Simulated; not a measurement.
# Hf2Te: a trial structure relaxed, part 4 of 4

Aim: relax Hf2Te from this start, marcasite type (Pnnm, No. 58), and see where it ends.

DFT PBE, scalar-relativistic, plane waves, PAW. The steps go on from the part before.

## 5. Full relaxation

Contents of input.yaml:

```yaml
crystal:
  lattice:
    - [5.9207726565, 0.0, 0.0]
    - [0.0, 7.2725300035, 0.0]
    - [0.0, 0.0, 3.5949309622]
  atoms:
    - { symbol: Hf, position: [0.1824073438, 0.3512139026, 0.0] }
    - { symbol: Hf, position: [0.8175926562, 0.6487860974, 0.0] }
    - { symbol: Hf, position: [0.6824073438, 0.1487860974, 0.5] }
    - { symbol: Hf, position: [0.3175926562, 0.8512139026, 0.5] }
    - { symbol: Te, position: [0.0, 0.0, 0.0] }
    - { symbol: Te, position: [0.5, 0.5, 0.5] }
basis:
  ecutwfc: 420
kpoints:
  mp_grid: { grid: [6, 6, 10] }
hamiltonian:
  xc: pbe
scf:
  occupations: { method: gaussian, width: 0.1 }
output:
  forces: true
  stress: true
  eigenvalues: true
relax:
  adjacent_minimum: "off"
  f_tol: 0.01
  max_steps: 80
  cell: { stress_tol: 0.05 }
```

Launch:

```sh
dft run input.yaml --threads 1 --pin off --max-ram 2560MiB --backend cpu --events-out ev --progress --plain --runs-dir out
```

Output:

```text
Warning: RAYON_NUM_THREADS=1 ignored (pool sized by the plan → 1); use --threads N
Engine: dft, x86_64-unknown-linux-gnu
Pseudopotentials: kind: paw
Pseudopotential: Hf, paw, valence charge 26, recommended cutoff 420 eV (normal), Hf.paw
Pseudopotential: Te, paw, valence charge 16, recommended cutoff 420 eV (normal), Te.paw
Functional definition: PBE
  parameter kappa = 0.804
  parameter beta = 0.06672455060314922
  exchange = pbe_x(kappa = kappa, mu = beta*pi^2/3)
  correlation = pbe_c(beta = beta)
Crystal: 6 atoms, lattice volume = 154.794 Å³
Basis set: ecut = 420 eV, 2995 PW (Γ), exchange–correlation on 80×100×50 points (8 copies of the dense FFT grid, shifted against one another)
Bands: 82, of which v1, the nominal top of the filled ones, is band 68 counted from 1 (67 counted from 0)
Symmetry: 8 space group operations
Space group: Pnnm (ITA 58), of the structure as read, at distance tolerance 5.4e-5 Å
k-points: 96 of 360
Non-local potential: Hf, projectors of the file, l = 0: 3, l = 1: 2, l = 2: 2, l = 3: 3
Non-local potential: Te, projectors of the file, l = 0: 2, l = 1: 2, l = 2: 2, l = 3: 2
PAW form: soft (Blöchl's): semilocal exchange-correlation on the pseudo side does not see the compensation charge
PAW one-centre angular grid: Hf, 590 points (default); XC on 64 Gauss nodes
PAW one-centre angular grid: Te, 590 points (default); XC on 64 Gauss nodes
Initial density: superposition of atomic densities (neutral atoms: chi_scale 0, normalization atom), corrected by the library's trained network
Initial wavefunctions: pseudopotential atomic-orbital guess
Functional: x = pbe(κ = 0.804, μ = 0.2195149727645171), c = pbe(β = 0.06672455060314922)
SCF iter   1: F=—  HF=-76844.261255 eV  |F-HF|=—  |Δ(HF+E_count)|=         —  Δρ=4.61e-3  dr2=3.27e-2  ethr=1.77e-3  ⟨swp⟩=5.5  Hψ=26980  notcnv=0  defer=2
preconditioner: auto → Kerker (q_TF=auto, 2.670 Å⁻¹)  [metal: Δε(μ)=0.006 eV  Ē_g=12.010 eV  σ=0.100 eV  W_gap=0.03  n_scr=44 (ndim 8)  ℏωp=27.4 eV  f_vac=0.000  D(μ)=2.92/eV (n_scr^D=12)]
SCF iter   2: F=—  HF=-76844.258942 eV  |F-HF|=—  |Δ(HF+E_count)|=   2.31e-3  Δρ=2.81e-3  dr2=1.26e-2  ethr=2.41e-5  ⟨swp⟩=2.0  Hψ=12141  notcnv=0  defer=6
SCF iter   3: F=—  HF=-76844.257983 eV  |F-HF|=—  |Δ(HF+E_count)|=   9.59e-4  Δρ=6.70e-4  dr2=9.87e-4  ethr=9.30e-6  ⟨swp⟩=2.0  Hψ=11186  notcnv=0  defer=6
SCF iter   4: F=—  HF=-76844.257263 eV  |F-HF|=—  |Δ(HF+E_count)|=   7.20e-4  Δρ=3.65e-4  dr2=2.75e-4  ethr=7.26e-7  ⟨swp⟩=2.0  Hψ=13802  notcnv=0  defer=6
SCF iter   5: F=—  HF=-76844.257217 eV  |F-HF|=—  |Δ(HF+E_count)|=   4.60e-5  Δρ=1.22e-4  dr2=3.35e-5  ethr=2.02e-7  ⟨swp⟩=3.0  Hψ=13564  notcnv=0  defer=6
SCF iter   6: F=—  HF=-76844.257107 eV  |F-HF|=—  |Δ(HF+E_count)|=   1.10e-4  Δρ=3.74e-5  dr2=3.19e-6  ethr=2.47e-8  ⟨swp⟩=2.2  Hψ=11647  notcnv=0  defer=6
SCF iter   7: F=—  HF=-76844.257107 eV  |F-HF|=—  |Δ(HF+E_count)|=   3.55e-7  Δρ=1.02e-5  dr2=2.26e-7  ethr=2.34e-9  ⟨swp⟩=2.0  Hψ=13797  notcnv=0  defer=6
SCF iter   8: F=-76844.257107 eV  HF=-76844.257107 eV  |F-HF|=8.73e-10  |Δ(HF+E_count)|=   7.30e-8  Δρ=2.62e-6  dr2=1.29e-8  ethr=7.35e-11  ⟨swp⟩=9.3  Hψ=35659  notcnv=0
SCF 1 converged in 8 iterations: F = -76844.257107 eV  dr2 = 1.29e-8
relax step   1: F+E_penalty+E_count = -76844.25710684 eV  Δ(F+E_penalty+E_count) = +0.000e0 eV  max|allowed force component| = 2.266e-2 eV/Å  Δτ_max = 0.0000 Å  P = -0.010 GPa  Ω = 154.794 Å³  (8 SCF iters, dr2 threshold 1.00e-7 eV, accepted)
Crystal: 6 atoms, lattice volume = 154.929 Å³
Basis set: ecut = 420 eV, 2991 PW (Γ), exchange–correlation on 80×100×50 points (8 copies of the dense FFT grid, shifted against one another)
Initial density: handed on by an earlier stage of this run
Initial wavefunctions: those handed on with the density
iter 1 solved again at ethr=5.00e-7 eV; its pass at ethr=3.10e-3 eV (dr2=6.80e-4 eV) is discarded
SCF iter   1: F=—  HF=-76844.257724 eV  |F-HF|=—  |Δ(HF+E_count)|=         —  Δρ=7.12e-4  dr2=6.88e-4  ethr=5.00e-7  ⟨swp⟩=2.4  Hψ=31982  notcnv=0
preconditioner: auto → Kerker (q_TF=auto, 2.670 Å⁻¹)  [metal: Δε(μ)=0.010 eV  Ē_g=12.038 eV  σ=0.100 eV  W_gap=0.06  n_scr=44 (ndim 8)  ℏωp=27.3 eV  f_vac=0.000  D(μ)=2.95/eV (n_scr^D=12)]
SCF iter   2: F=—  HF=-76844.257605 eV  |F-HF|=—  |Δ(HF+E_count)|=   1.18e-4  Δρ=4.08e-4  dr2=2.52e-4  ethr=5.00e-7  ⟨swp⟩=1.0  Hψ=7876  notcnv=0
SCF iter   3: F=—  HF=-76844.257533 eV  |F-HF|=—  |Δ(HF+E_count)|=   7.25e-5  Δρ=4.48e-5  dr2=4.58e-6  ethr=1.85e-7  ⟨swp⟩=2.0  Hψ=10925  notcnv=0
SCF iter   4: F=—  HF=-76844.257418 eV  |F-HF|=—  |Δ(HF+E_count)|=   1.15e-4  Δρ=1.31e-5  dr2=2.90e-7  ethr=3.36e-9  ⟨swp⟩=2.0  Hψ=12339  notcnv=0
SCF iter   5: F=—  HF=-76844.257418 eV  |F-HF|=—  |Δ(HF+E_count)|=   5.25e-8  Δρ=7.24e-6  dr2=8.52e-8  ethr=2.36e-11  ⟨swp⟩=6.4  Hψ=37775  notcnv=0
SCF iter   6: F=-76844.257418 eV  HF=-76844.257418 eV  |F-HF|=9.31e-9  |Δ(HF+E_count)|=   1.23e-7  Δρ=2.79e-6  dr2=1.64e-8  ethr=2.36e-11  ⟨swp⟩=5.0  Hψ=30344  notcnv=0
SCF 2 converged in 6 iterations: F = -76844.257418 eV  dr2 = 1.64e-8
relax step   2: F+E_penalty+E_count = -76844.25741776 eV  Δ(F+E_penalty+E_count) = -3.109e-4 eV  max|allowed force component| = 1.663e-2 eV/Å  Δτ_max = 0.0070 Å  P = -0.042 GPa  Ω = 154.929 Å³  energy of the carried Pulay correction = -2.783e-5 eV  (6 SCF iters, dr2 threshold 3.21e-8 eV, accepted)
Crystal: 6 atoms, lattice volume = 154.903 Å³
iter 1 solved again at ethr=4.21e-8 eV; its pass at ethr=3.10e-3 eV (dr2=5.73e-5 eV) is discarded
SCF iter   1: F=—  HF=-76844.257657 eV  |F-HF|=—  |Δ(HF+E_count)|=         —  Δρ=1.95e-4  dr2=6.20e-5  ethr=4.21e-8  ⟨swp⟩=3.0  Hψ=33777  notcnv=0
preconditioner: auto → Kerker (q_TF=auto, 2.670 Å⁻¹)  [metal: Δε(μ)=0.007 eV  Ē_g=12.039 eV  σ=0.100 eV  W_gap=0.04  n_scr=44 (ndim 8)  ℏωp=27.3 eV  f_vac=0.000  D(μ)=2.90/eV (n_scr^D=12)]
SCF iter   2: F=—  HF=-76844.257547 eV  |F-HF|=—  |Δ(HF+E_count)|=   1.09e-4  Δρ=1.17e-4  dr2=2.72e-5  ethr=4.21e-8  ⟨swp⟩=1.0  Hψ=7872  notcnv=0
SCF iter   3: F=—  HF=-76844.257528 eV  |F-HF|=—  |Δ(HF+E_count)|=   1.91e-5  Δρ=1.89e-5  dr2=7.16e-7  ethr=2.00e-8  ⟨swp⟩=2.0  Hψ=11272  notcnv=0
SCF iter   4: F=—  HF=-76844.257528 eV  |F-HF|=—  |Δ(HF+E_count)|=   3.17e-7  Δρ=1.38e-5  dr2=2.85e-7  ethr=5.27e-10  ⟨swp⟩=2.0  Hψ=14419  notcnv=0
SCF iter   5: F=—  HF=-76844.257528 eV  |F-HF|=—  |Δ(HF+E_count)|=   8.15e-8  Δρ=4.70e-6  dr2=3.84e-8  ethr=2.09e-10  ⟨swp⟩=2.0  Hψ=11812  notcnv=0
SCF iter   6: F=-76844.257528 eV  HF=-76844.257528 eV  |F-HF|=1.46e-9  |Δ(HF+E_count)|=   6.30e-9  Δρ=1.02e-6  dr2=2.86e-9  ethr=2.77e-11  ⟨swp⟩=4.3  Hψ=27929  notcnv=0
SCF 3 converged in 6 iterations: F = -76844.257528 eV  dr2 = 2.86e-9
relax step   3: F+E_penalty+E_count = -76844.25752778 eV  Δ(F+E_penalty+E_count) = -1.100e-4 eV  max|allowed force component| = 2.284e-3 eV/Å  Δτ_max = 0.0019 Å  P = -0.015 GPa  Ω = 154.903 Å³  energy of the carried Pulay correction = -2.234e-5 eV  (6 SCF iters, dr2 threshold 3.77e-8 eV, accepted)
Initial wavefunctions: pseudopotential atomic-orbital guess (no wavefunctions were taken with the density)
iter 1 solved again at ethr=6.55e-8 eV; its pass at ethr=3.10e-3 eV (dr2=8.90e-5 eV) is discarded
SCF iter   1: F=—  HF=-76844.257632 eV  |F-HF|=—  |Δ(HF+E_count)|=         —  Δρ=5.32e-5  dr2=9.44e-8  ethr=6.55e-8  ⟨swp⟩=4.0  Hψ=49514  notcnv=0
preconditioner: auto → Kerker (q_TF=auto, 2.670 Å⁻¹)  [metal: Δε(μ)=0.006 eV  Ē_g=12.039 eV  σ=0.100 eV  W_gap=0.04  n_scr=44 (ndim 8)  ℏωp=27.3 eV  f_vac=0.000  D(μ)=2.90/eV (n_scr^D=12)]
SCF iter   2: F=—  HF=-76844.257538 eV  |F-HF|=—  |Δ(HF+E_count)|=   9.39e-5  Δρ=2.71e-5  dr2=2.55e-8  ethr=6.94e-11  ⟨swp⟩=2.9  Hψ=16873  notcnv=0
SCF iter   3: F=—  HF=-76844.257544 eV  |F-HF|=—  |Δ(HF+E_count)|=   5.42e-6  Δρ=6.32e-7  dr2=5.87e-10  ethr=1.87e-11  ⟨swp⟩=2.3  Hψ=9856  notcnv=0
SCF iter   4: F=—  HF=-76844.257544 eV  |F-HF|=—  |Δ(HF+E_count)|=  2.76e-10  Δρ=3.13e-7  dr2=2.74e-10  ethr=1.00e-12  ⟨swp⟩=7.0  Hψ=39591  notcnv=0
SCF iter   5: F=—  HF=-76844.257544 eV  |F-HF|=—  |Δ(HF+E_count)|=  1.46e-11  Δρ=1.76e-7  dr2=1.09e-10  ethr=1.00e-12  ⟨swp⟩=1.0  Hψ=7872  notcnv=0
SCF iter   6: F=-76844.257544 eV  HF=-76844.257544 eV  |F-HF|=1.46e-11  |Δ(HF+E_count)|=  1.46e-11  Δρ=5.75e-8  dr2=4.83e-12  ethr=1.00e-12  ⟨swp⟩=4.0  Hψ=25814  notcnv=0
SCF 4 converged in 6 iterations: F = -76844.257544 eV  dr2 = 4.83e-12
relax step   4: F+E_penalty+E_count = -76844.25754384 eV  Δ(F+E_penalty+E_count) = -1.606e-5 eV  max|allowed force component| = 2.275e-3 eV/Å  Δτ_max = 0.0000 Å  P = -0.015 GPa  Ω = 154.903 Å³  stress off target by 3.85e-2 GPa  SCF on the basis re-selected at this cell (its energy is not comparable with the rows above)  (6 SCF iters)
basis re-selected at this cell: Δ(F+E_penalty+E_count) = -1.606e-5 eV, ΔP = -0.000 GPa vs the last step (what re-selecting the basis moved, of the pressure what is left beyond the Pulay correction that the steps carried, after the strain that the cell walked since its last selection, with what the two solves' SCF thresholds leave and, on support functions, any second-order correction that the steps lacked; it is no measure of the basis error at this ecutwfc). This SCF's stress stands 3.85e-2 GPa from its target on what of the cell is left free (relax.cell.stress_tol is 5.00e-2 GPa) and its largest allowed force component is 2.28e-3 eV/Å (relax.f_tol is 1.00e-2 eV/Å): within both
SCF converged after 6 iterations
Free energy (F): -76844.257544 eV
Harris-Foulkes:  -76844.257544 eV  (|F-HF|=1.46e-11)
Internal energy: -76844.243059 eV  (E = F + TS)
E sigma→0 (E₀):  -76844.250301 eV
Entropy (-TS):   -0.014485 eV (-2.414 meV/atom)
Fermi energy:    15.864189 eV
--- Per-component energies (eV) ---
  E_band       = -681.782692
  E_kinetic    = 2050.639864
  E_local      = -25172.066629  (includes V_loc(G=0)·N_el)
  E_nonlocal   = -5599.282017
  E_hartree    = 12182.867570
  E_xc         = -1445.009597
  E_vxc        = -1268.806583  (∫ρ·V_xc dr)
  E_paw        = -37031.190550  (= ΣΔE_a)
  E_vpaw       = 4941.997984  (= ΣTr[D̂ρ^β])
  E_aug_tail   = -0.000384  (compensation charges beyond the density's cutoff)
  E_ewald      = -21830.201317
  E_smearing   = -0.014485  (= −TS)
  E_closure    = 0.000000  (closes the sum)
  Σ components = -76844.257544   (vs F -76844.257544, Δ=0.00e0)
--- Forces (eV/Å), atoms counted from 1 ---
  atom   1  Hf     0.00227518     0.00107208    -0.00000000
  atom   2  Hf    -0.00227518    -0.00107208     0.00000000
  atom   3  Hf     0.00227518    -0.00107208    -0.00000000
  atom   4  Hf    -0.00227518     0.00107208     0.00000000
  atom   5  Te    -0.00000000    -0.00000000     0.00000000
  atom   6  Te     0.00000000     0.00000000     0.00000000
  max |Σ_I F_I| component: 2.60e-18 eV/Å
--- Stress (GPa, compression-positive) ---
       -0.009361       0.000000       0.000000
        0.000000       0.001575      -0.000000
        0.000000      -0.000000      -0.038507
  P = ⅓ Tr σ = -0.0154 GPa (-0.154 kbar)
--- Band table (eV; the first three rows and the last of 96) ---
  k-point 0: bands = ["-46.7957", "-46.7915", "-46.7797", "-46.7771", "-21.9845", "-21.9841", "-21.9833", "-21.9723", "-21.9439", "-21.9439", "-21.9216", "-21.9207", "-21.9111", "-21.9110", "-15.6265", "-15.6064", "-15.5885", "-15.5162", "-15.4534", "-15.4231", "-15.4191", "-15.4094", "-15.3935", "-15.3740", "-15.1326", "-15.1165", "2.2244", "3.0031", "3.1836", "3.1900", "3.1910", "3.1971", "3.1988", "3.1993", "3.2016", "3.2030", "3.2258", "3.2272", "3.2302", "3.2302", "3.2312", "3.2314", "3.2324", "3.2387", "3.2530", "3.2543", "3.2552", "3.2592", "3.2626", "3.2705", "3.2713", "3.2721", "3.2852", "3.2911", "3.3051", "3.3476", "9.4426", "9.8950", "11.0838", "11.5626", "12.5607", "12.8859", "13.5208", "13.9318", "14.5226", "15.6298", "15.6957", "15.7344", "15.8927", "16.4231", "16.6608", "16.7412", "16.9175", "16.9447", "16.9455", "17.8808", "18.0355", "18.7664", "19.0179", "19.2278", "19.3202", "19.7456"]
  k-point 1: bands = ["-46.7953", "-46.7913", "-46.7794", "-46.7769", "-21.9851", "-21.9847", "-21.9828", "-21.9723", "-21.9428", "-21.9428", "-21.9214", "-21.9205", "-21.9115", "-21.9114", "-15.6229", "-15.6035", "-15.5861", "-15.5178", "-15.4639", "-15.4352", "-15.4203", "-15.4165", "-15.4058", "-15.3737", "-15.1314", "-15.1159", "2.3014", "3.0296", "3.1849", "3.1911", "3.1934", "3.1969", "3.1983", "3.1998", "3.2006", "3.2059", "3.2254", "3.2277", "3.2295", "3.2306", "3.2308", "3.2317", "3.2334", "3.2422", "3.2537", "3.2538", "3.2555", "3.2592", "3.2628", "3.2696", "3.2712", "3.2717", "3.2857", "3.2913", "3.3103", "3.3636", "9.5597", "10.0024", "11.1057", "11.5650", "12.2066", "12.9147", "12.9376", "13.7734", "15.1024", "15.5741", "15.6977", "15.8557", "15.8872", "16.0484", "16.4782", "16.7434", "17.0149", "17.1803", "17.2725", "17.5775", "18.1509", "18.9762", "18.9837", "19.2508", "19.3864", "20.0408"]
  k-point 2: bands = ["-46.7941", "-46.7908", "-46.7784", "-46.7763", "-21.9866", "-21.9862", "-21.9814", "-21.9726", "-21.9398", "-21.9397", "-21.9206", "-21.9199", "-21.9125", "-21.9125", "-15.6128", "-15.5959", "-15.5801", "-15.5233", "-15.4900", "-15.4659", "-15.4486", "-15.4379", "-15.4101", "-15.3738", "-15.1282", "-15.1146", "2.5113", "3.0739", "3.1885", "3.1940", "3.1951", "3.1957", "3.1971", "3.1979", "3.2083", "3.2109", "3.2245", "3.2278", "3.2292", "3.2300", "3.2309", "3.2319", "3.2381", "3.2458", "3.2524", "3.2563", "3.2591", "3.2609", "3.2640", "3.2674", "3.2691", "3.2727", "3.2871", "3.2918", "3.3317", "3.4357", "9.8842", "10.2996", "11.1527", "11.2931", "11.5611", "11.7018", "13.2170", "14.1459", "15.2413", "15.4456", "15.5600", "15.8589", "15.9673", "16.0034", "16.2922", "16.7997", "17.3030", "17.4893", "17.5487", "17.6738", "18.0995", "19.0157", "19.1313", "19.3495", "19.5495", "19.6238"]
  k-point 95: bands = ["-46.7902", "-46.7902", "-46.7754", "-46.7754", "-21.9903", "-21.9903", "-21.9761", "-21.9761", "-21.9325", "-21.9325", "-21.9174", "-21.9174", "-21.9153", "-21.9153", "-15.6048", "-15.6048", "-15.5645", "-15.5645", "-15.5343", "-15.5343", "-15.5039", "-15.5039", "-15.3805", "-15.3805", "-15.1165", "-15.1165", "3.0623", "3.0623", "3.1891", "3.1891", "3.1981", "3.1981", "3.2006", "3.2006", "3.2186", "3.2186", "3.2258", "3.2258", "3.2300", "3.2300", "3.2318", "3.2318", "3.2449", "3.2449", "3.2574", "3.2574", "3.2592", "3.2592", "3.2634", "3.2634", "3.2766", "3.2766", "3.2895", "3.2895", "3.6955", "3.6955", "9.6471", "9.6471", "10.8358", "10.8358", "11.2588", "11.2588", "14.5274", "14.5274", "15.0713", "15.0713", "15.5987", "15.5987", "16.1719", "16.1719", "16.4639", "16.4639", "17.5390", "17.5390", "18.4274", "18.4274", "19.3736", "19.3736", "19.5405", "19.5405", "19.7795", "19.7795"]
--- Relaxed structure (3 steps of the walk, 3 accepted, 1 SCFs on fresh bases) ---
  F+E_penalty+E_count = -76844.25754384 eV   max|allowed force component| = 2.275e-3 eV/Å   (the final SCF, on the basis selected at the relaxed cell)
  cell:  # Å, volume = 154.9028 Å³
    - [5.9078142043151045, 5.309342302244567e-34, -4.27908931761697e-19]
    - [6.521505457490517e-34, 7.268228479544032, 7.63219935571937e-34]
    - [-2.598145811430974e-19, 3.772721427117376e-34, 3.607479382783531]
  atoms:
    - { symbol: Hf, position: [0.1832943105697028, 0.3517045026981787, -8.109151503162796e-20] }
    - { symbol: Hf, position: [0.8167056894302972, 0.6482954973018212, 8.109151503162791e-20] }
    - { symbol: Hf, position: [0.683294310569703, 0.1482954973018212, 0.5] }
    - { symbol: Hf, position: [0.31670568943029725, 0.8517045026981788, 0.5] }
    - { symbol: Te, position: [-6.103945297833356e-21, -4.96939474966626e-21, 5.580571773138154e-36] }
    - { symbol: Te, position: [0.5, 0.5, 0.5] }
```

It took 9 min on 1 thread of an x86-64 CPU, shared host; peak memory 1.1 GiB.

Relaxation path:

```
step  E - E(step 1) (eV/cell)  largest force component (eV/Å)  pressure (GPa)  volume (Å³)
   1                   0.0000                          0.0227           -0.01       154.79
   2                  -0.0003                          0.0166           -0.04       154.93
   3                  -0.0004                          0.0023           -0.02       154.90
   4                  -0.0004                          0.0023           -0.02       154.90
```

Step 1 is the start. Step 4 repeats the geometry before it on a plane-wave basis chosen anew for that cell, so its energy need not be comparable with the rows above.

|  | before | after | change |
| --- | --- | --- | --- |
| a (Å) | 5.921 | 5.908 | -0.2 % |
| b (Å) | 7.273 | 7.268 | -0.1 % |
| c (Å) | 3.595 | 3.607 | +0.3 % |
| volume (Å³/atom) | 25.80 | 25.82 | +0.1 % |
| shortest distance (Å) | 2.773 | 2.776 | +0.1 % |
| space group (0.01 Å) | Pnnm | Pnnm | same |

The run keeps the 8 symmetry operations of the start, so it could not have lowered the symmetry.

## 6. Results

This closing draws on all 4 parts. Changes of volume or cell count from the first structure of part 1.

Formation energies count from the elements, computed with the same settings in runs not shown here.

```
                          quantity                                                                      value
                              cell  a = 5.908 Å, b = 7.268 Å, c = 3.607 Å, α = 90.00°, β = 90.00°, γ = 90.00°
                       space group                                                              Pnnm (No. 58)
                            volume                                                              25.82 Å³/atom
                   gap on the mesh                                                               none (metal)
formation energy from the elements                                                             +0.185 eV/atom
```

In words: The space group stayed Pnnm, and from the first guess the volume went from 22.93 to 25.82 Å³/atom. The formation energy of +0.19 eV/atom is positive, so the elements lie lower than this structure; another structure of the compound can lie lower. The runs treat Hf, Te without spin-orbit coupling.
